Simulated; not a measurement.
# CaY3: further runs on a relaxed guess, part 3 of 4

The task, for CaY3: see whether it has a gap, which orbitals make up the states near it and how charge is shared, tighten the relaxation, test it by its phonons and get its elastic tensor.

DFT PBE, scalar-relativistic, plane waves, PAW.

## (6) Force constants and dispersion

Input file input.yaml:

```yaml
crystal:
  lattice:
    - [3.6744675428, 0.0, 0.0]
    - [-1.8372337714, 3.1821822374, 0.0]
    - [0.0, 0.0, 11.886832103]
  atoms:
    - { symbol: Ca, position: [0.3333333333, 0.6666666667, 0.5] }
    - { symbol: "Y", position: [0.0, 0.0, 0.7627614766] }
    - { symbol: "Y", position: [0.3333333333, 0.6666666667, 0.0] }
    - { symbol: "Y", position: [0.0, 0.0, 0.2372385234] }
basis:
  ecutwfc: 420
kpoints:
  mp_grid: { grid: [12, 12, 4] }
hamiltonian:
  xc: pbe
scf:
  occupations: { method: fermi_dirac, width: 0.15 }
output:
  eigenvalues: true
phonons:
  method: dfpt
  eigenvectors: true
  qmesh: [2, 2, 1]
  temperatures: { t_max: 1000, t_step: 100 }
  qpath:
    path:
      - [[0.0, 0.0, 0.0], [0.5, 0.0, 0.0], [0.33333333, 0.33333333, 0.0], [0.0, 0.0, 0.0], [0.0, 0.0, 0.5], [0.5, 0.0, 0.5], [0.33333333, 0.33333333, 0.5], [0.0, 0.0, 0.5]]
      - [[0.5, 0.0, 0.5], [0.5, 0.0, 0.0]]
      - [[0.33333333, 0.33333333, 0.5], [0.33333333, 0.33333333, 0.0]]
    npoints: 8
```

Run with:

```console
> dft run input.yaml --threads 1 --pin off --max-ram 2560MiB --backend cpu --events-out ev --progress --plain --runs-dir out
```

Standard output:

```text
Warning: RAYON_NUM_THREADS=1 ignored (pool sized by the plan → 1); use --threads N
band count auto-derived: 27 (N_el = 43.0; filled up to band 22; 26 by the electrons, moments and atoms)
Engine: dft, aarch64-unknown-linux-gnu
Pseudopotentials: kind: paw
Pseudopotential: Ca, paw, valence charge 10, recommended cutoff 420 eV (normal), Ca.paw
Pseudopotential: Y, paw, valence charge 11, recommended cutoff 420 eV (normal), Y.paw
Functional definition: PBE
  parameter kappa = 0.804
  parameter beta = 0.06672455060314922
  exchange = pbe_x(kappa = kappa, mu = beta*pi^2/3)
  correlation = pbe_c(beta = beta)
Crystal: 4 atoms, lattice volume = 138.991 Å³
Basis set: ecut = 420 eV, 2727 PW (Γ), exchange–correlation on 50×50×160 points (8 copies of the dense FFT grid, shifted against one another)
Bands: 27, of which v1, the nominal top of the filled ones, is band 22 counted from 1 (21 counted from 0)
Symmetry: 12 space group operations
k-points: 57 of 576 (time reversal used)
Non-local potential: Ca, projectors of the file, l = 0: 3, l = 1: 2, l = 2: 2
Non-local potential: Y, projectors of the file, l = 0: 3, l = 1: 2, l = 2: 2, l = 3: 1
PAW form: soft (Blöchl's): semilocal exchange-correlation on the pseudo side does not see the compensation charge
PAW one-centre angular grid: Ca, 110 points (default); XC on 64 Gauss nodes
PAW one-centre angular grid: Y, 590 points (default); XC on 64 Gauss nodes
Initial density: superposition of atomic densities (neutral atoms: chi_scale 0, normalization atom), corrected by the library's trained network
Initial wavefunctions: pseudopotential atomic-orbital guess
Functional: x = pbe(κ = 0.804, μ = 0.2195149727645171), c = pbe(β = 0.06672455060314922)
SCF iter   1: F=—  HF=-13362.934128 eV  |F-HF|=—  |Δ(HF+E_count)|=         —  Δρ=2.64e-3  dr2=1.11e-1  ethr=1.77e-3  ⟨swp⟩=7.9  Hψ=17243  notcnv=0
automatic band count: the SCF goes on with 32 bands, as 27 were too few: the levels above may hold too much charge
preconditioner: auto → Kerker (q_TF=auto, 2.244 Å⁻¹)  [metal: Δε(μ)=0.010 eV  Ē_g=2.960 eV  σ=0.150 eV  W_gap=0.02  n_scr=38 (ndim 8)  ℏωp=10.4 eV  f_vac=0.000  D(μ)=6.81/eV (n_scr^D=64)]
SCF iter   2: F=—  HF=-13362.936124 eV  |F-HF|=—  |Δ(HF+E_count)|=   2.00e-3  Δρ=1.27e-3  dr2=3.57e-3  ethr=2.59e-4  ⟨swp⟩=1.0  Hψ=2280  notcnv=0
SCF iter   3: F=—  HF=-13362.936510 eV  |F-HF|=—  |Δ(HF+E_count)|=   3.86e-4  Δρ=7.96e-4  dr2=1.16e-3  ethr=8.31e-6  ⟨swp⟩=1.0  Hψ=1824  notcnv=0
SCF iter   4: F=—  HF=-13362.936711 eV  |F-HF|=—  |Δ(HF+E_count)|=   2.01e-4  Δρ=1.58e-4  dr2=1.93e-4  ethr=2.69e-6  ⟨swp⟩=2.4  Hψ=2227  notcnv=0
SCF iter   5: F=—  HF=-13362.936698 eV  |F-HF|=—  |Δ(HF+E_count)|=   1.24e-5  Δρ=6.59e-5  dr2=4.38e-5  ethr=4.49e-7  ⟨swp⟩=1.0  Hψ=1824  notcnv=0
SCF iter   6: F=—  HF=-13362.936699 eV  |F-HF|=—  |Δ(HF+E_count)|=   6.02e-7  Δρ=1.72e-5  dr2=1.40e-6  ethr=1.02e-7  ⟨swp⟩=1.0  Hψ=1824  notcnv=0
SCF iter   7: F=—  HF=-13362.936699 eV  |F-HF|=—  |Δ(HF+E_count)|=   5.38e-7  Δρ=4.51e-6  dr2=1.38e-7  ethr=3.25e-9  ⟨swp⟩=2.3  Hψ=2313  notcnv=0
SCF iter   8: F=—  HF=-13362.936699 eV  |F-HF|=—  |Δ(HF+E_count)|=  8.19e-10  Δρ=1.58e-6  dr2=5.42e-8  ethr=3.22e-10  ⟨swp⟩=1.0  Hψ=1825  notcnv=0
SCF iter   9: F=—  HF=-13362.936699 eV  |F-HF|=—  |Δ(HF+E_count)|=   2.17e-9  Δρ=5.26e-7  dr2=7.19e-9  ethr=1.26e-10  ⟨swp⟩=1.0  Hψ=1824  notcnv=0
SCF iter  10: F=—  HF=-13362.936699 eV  |F-HF|=—  |Δ(HF+E_count)|=  3.87e-10  Δρ=7.49e-8  dr2=2.69e-11  ethr=1.67e-11  ⟨swp⟩=1.0  Hψ=1825  notcnv=0
SCF iter  11: F=-13362.936699 eV  HF=-13362.936699 eV  |F-HF|=5.46e-12  |Δ(HF+E_count)|=  1.82e-12  Δρ=1.95e-8  dr2=1.14e-12  ethr=1.00e-12  ⟨swp⟩=5.7  Hψ=6697  notcnv=0
SCF 1 converged in 11 iterations: F = -13362.936699 eV  dr2 = 1.14e-12
phonons: the bands overlap, so this run is a metal and interpolates without the dipole-dipole term. If the crystal is really an insulator or semiconductor, its LO-TO splitting is missing
NSCF: frozen V_eff on 57 k-points
WARN: eigensolver did not converge in 3 slots of this pass, the one above among them; of largest residual over every band (k=19): 1 band(s) unlocked (lowest unlocked band 31, counted from 0; max residual 2.39e-4 eV among the unlocked bands, 2.39e-4 eV over every band); of lowest unlocked band (k=18): band 31
NSCF: frozen V_eff on 164 k-points
DFPT response loops at q = (0, 0, 0) (fractional): preconditioner auto → Kerker (q_TF=auto, 2.244 Å⁻¹) (partly filled bands, converged f_vac=0.000); β = 1.00, the filter's whole step (`scf.mixing.beta` (0.50) is not read by the response loops under this deck's `scf.mixing.preconditioner`; to damp them name `kerker` or `kerker_dos`, under which they read `scf.mixing.beta`, and type it under 1.00, their step now; both keys bind the ground state too); Broyden in place of MSR1
NSCF: frozen V_eff on 328 k-points
DFPT response loops at q = (0, -0.5, 0) (fractional): mixed as the last ones told, above
SCF converged after 11 iterations
Free energy (F): -13362.936699 eV
Harris-Foulkes:  -13362.936699 eV  (|F-HF|=5.46e-12)
Internal energy: -13362.441544 eV  (E = F + TS)
E sigma→0 (E₀):  -13362.689122 eV
Entropy (-TS):   -0.495156 eV (-123.789 meV/atom)
Fermi energy:    8.126862 eV
--- Per-component energies (eV) ---
  E_band       = -546.905632
  E_kinetic    = 1188.981161
  E_local      = -2755.777668  (includes V_loc(G=0)·N_el)
  E_nonlocal   = 214.128731
  E_hartree    = 897.277119
  E_xc         = -654.329942
  E_vxc        = -764.483209  (∫ρ·V_xc dr)
  E_paw        = -9334.343015  (= ΣΔE_a)
  E_vpaw       = -224.308873  (= ΣTr[D̂ρ^β])
  E_aug_tail   = 0.000003  (compensation charges beyond the density's cutoff)
  E_ewald      = -2918.377932
  E_smearing   = -0.495156  (= −TS)
  E_closure    = 0.000000  (closes the sum)
  Σ components = -13362.936699   (vs F -13362.936699, Δ=0.00e0)
--- Band table (eV; the first three rows and the last of 57) ---
  k-point 0: bands = ["-34.7027", "-34.6999", "-34.4245", "-33.3494", "-14.8546", "-14.7243", "-14.5085", "-14.5085", "-14.5035", "-14.5035", "-14.3781", "-14.2797", "-14.2797", "-14.2784", "-14.2418", "-14.2418", "3.6259", "4.8116", "5.0413", "6.4426", "8.3873", "9.1322", "9.4639", "9.7890", "9.7890", "9.8057", "9.8057", "10.1597", "10.1597", "10.2088", "10.9197", "10.9197"]
  k-point 1: bands = ["-34.7026", "-34.6999", "-34.4245", "-33.3494", "-14.8489", "-14.7346", "-14.5083", "-14.5083", "-14.5038", "-14.5038", "-14.3625", "-14.2894", "-14.2797", "-14.2797", "-14.2418", "-14.2418", "3.7080", "4.4061", "5.4950", "6.3388", "8.2976", "9.0906", "9.6292", "9.7785", "9.7785", "9.8079", "9.8079", "10.1297", "10.1734", "10.1734", "10.8455", "10.8455"]
  k-point 2: bands = ["-34.7026", "-34.7000", "-34.4245", "-33.3494", "-14.8422", "-14.7455", "-14.5080", "-14.5080", "-14.5041", "-14.5041", "-14.3389", "-14.3088", "-14.2796", "-14.2796", "-14.2418", "-14.2418", "3.8721", "4.0980", "5.9185", "6.0856", "8.2168", "9.0619", "9.7773", "9.7773", "9.7995", "9.7995", "9.8978", "9.9261", "10.1908", "10.1908", "10.7944", "10.7944"]
  k-point 56: bands = ["-34.6648", "-34.6648", "-34.3918", "-33.3257", "-14.7850", "-14.7552", "-14.7451", "-14.7382", "-14.7374", "-14.6780", "-14.4623", "-14.4181", "-14.4143", "-14.4116", "-14.3582", "-14.2910", "7.5292", "7.5619", "7.6840", "7.7388", "7.8111", "7.9574", "7.9800", "8.1722", "8.7049", "8.8452", "8.9962", "9.4292", "10.3512", "10.5575", "11.7453", "12.0689"]
--- Phonons (Γ-DFPT): 6 representative perturbations + reference (Σ response iterations 20) ---
  ASR residual: 1.008e-3 → 0.000e0 eV/Å²; symmetrization residual: 3.821e-6 eV/Å²
  ASR residual per site (eV/Å²): 1.01e-3 7.39e-4 9.44e-4 7.39e-4
  Γ frequencies (cm⁻¹): 0.00 0.00 0.00 53.47 53.47 60.72 60.72 84.74 84.74 99.25 118.82 151.11
--- Phonons (arbitrary-q DFPT): 2 irreducible q on the 2×2×1 mesh ---
  q = [0.0000, 0.0000, 0.0000] (star 1, of the zone-centre solve; hermiticity 1.92e-6, symmetrization 8.50e-13): -0.00 -0.00 0.00 53.47 53.47 60.72 60.72 84.74 84.74 99.25 118.82 151.11
  q = [0.0000, -0.5000, 0.0000] (star 3, 9 solved perturbations in 1266 linear systems a pass and spin channel, the states on 164 of 576 k-point pairs; hermiticity 2.98e-6, symmetrization 3.36e-14): 73.61 86.00 87.25 96.07 101.09 113.52 121.33 131.35 132.54 135.61 137.58 190.39
  sum rule: each row above includes the acoustic sum rule's correction from the zone centre's row sums; it moved no ω² by more than (2.62 cm⁻¹)²
  mesh force constants: q→R imaginary residual 1.28e-17; ASR residual 1.008e-3 → 0.000e0 eV/Å²; symmetrization residual 4.441e-15 eV/Å²
  interpolated dispersion: 75 rows × 12 modes
  density of states and harmonic sums: on the 20×20×6 q-mesh, interpolated from the force constants of a 2×2×1 supercell (no non-analytic term)
  largest difference from the sums on the solved wave vectors: F 1.60e-1 eV, S 2.25e-4 and C_V 6.45e-5 eV/K
  zero-point energy: 0.079846 eV/cell   skipped modes (ω ≤ 0): 3   left out of the sums: 1.04e-4 of the cell's modes: C_V's classical limit lies that fraction below 3 k_B per atom; for a crystal, a wire or a layer, F and S can be off by more, and a phonons.interpolated_qmesh denser along its periods is the remedy for the sampling
```

Wall time 15 min (1 thread of Arm Neoverse V2, shared host); peak memory 1.6 GiB.

From phbands.tsv, interpolated from the 2×2×1 mesh, the frequencies at the labelled points (cm⁻¹; i: imaginary):

```
point                                     frequencies
    M     74 86 87 96 101 114 121 131 132 136 138 190
    K   84 96 109 109 113 118 122 130 130 130 167 168
    A           23 23 38 38 47 70 71 71 82 82 139 142
    L     78 80 87 89 112 115 124 127 133 135 137 190
    H  86 102 107 108 110 113 126 130 130 131 167 168
```

Phonon density of states in bins of 10 cm⁻¹:

bin centre (cm⁻¹), share of modes (%) and a bar:
```
        5        0.0 
       15        0.2 
       25        0.6 #
       35        1.0 ##
       45        1.8 ####
       55        2.9 #######
       65        4.5 ###########
       75        8.6 ####################
       85       12.3 #############################
       95       10.4 ########################
      105       10.3 ########################
      115       10.2 ########################
      125       12.9 ##############################
      135       12.8 ##############################
      145        4.8 ###########
      155        1.3 ###
      165        1.0 ##
      175        2.4 ######
      185        2.1 #####
      195        0.0
```

phthermo.tsv, divided by the number of atoms:

| T (K) | F_vib (meV) | S (k_B) | C_V (k_B) |
| --- | --- | --- | --- |
| 0 | 20.0 | 0.00 | 0.00 |
| 100 | 12.6 | 2.15 | 2.45 |
| 200 | -14.6 | 4.01 | 2.84 |
| 300 | -54.6 | 5.18 | 2.93 |
| 400 | -103.0 | 6.03 | 2.96 |
| 500 | -157.9 | 6.69 | 2.97 |
| 600 | -218.0 | 7.23 | 2.98 |
| 700 | -282.4 | 7.69 | 2.99 |
| 800 | -350.4 | 8.09 | 2.99 |
| 900 | -421.7 | 8.45 | 2.99 |
| 1000 | -495.9 | 8.76 | 2.99 |

(Part 3 of 4 ends here.)
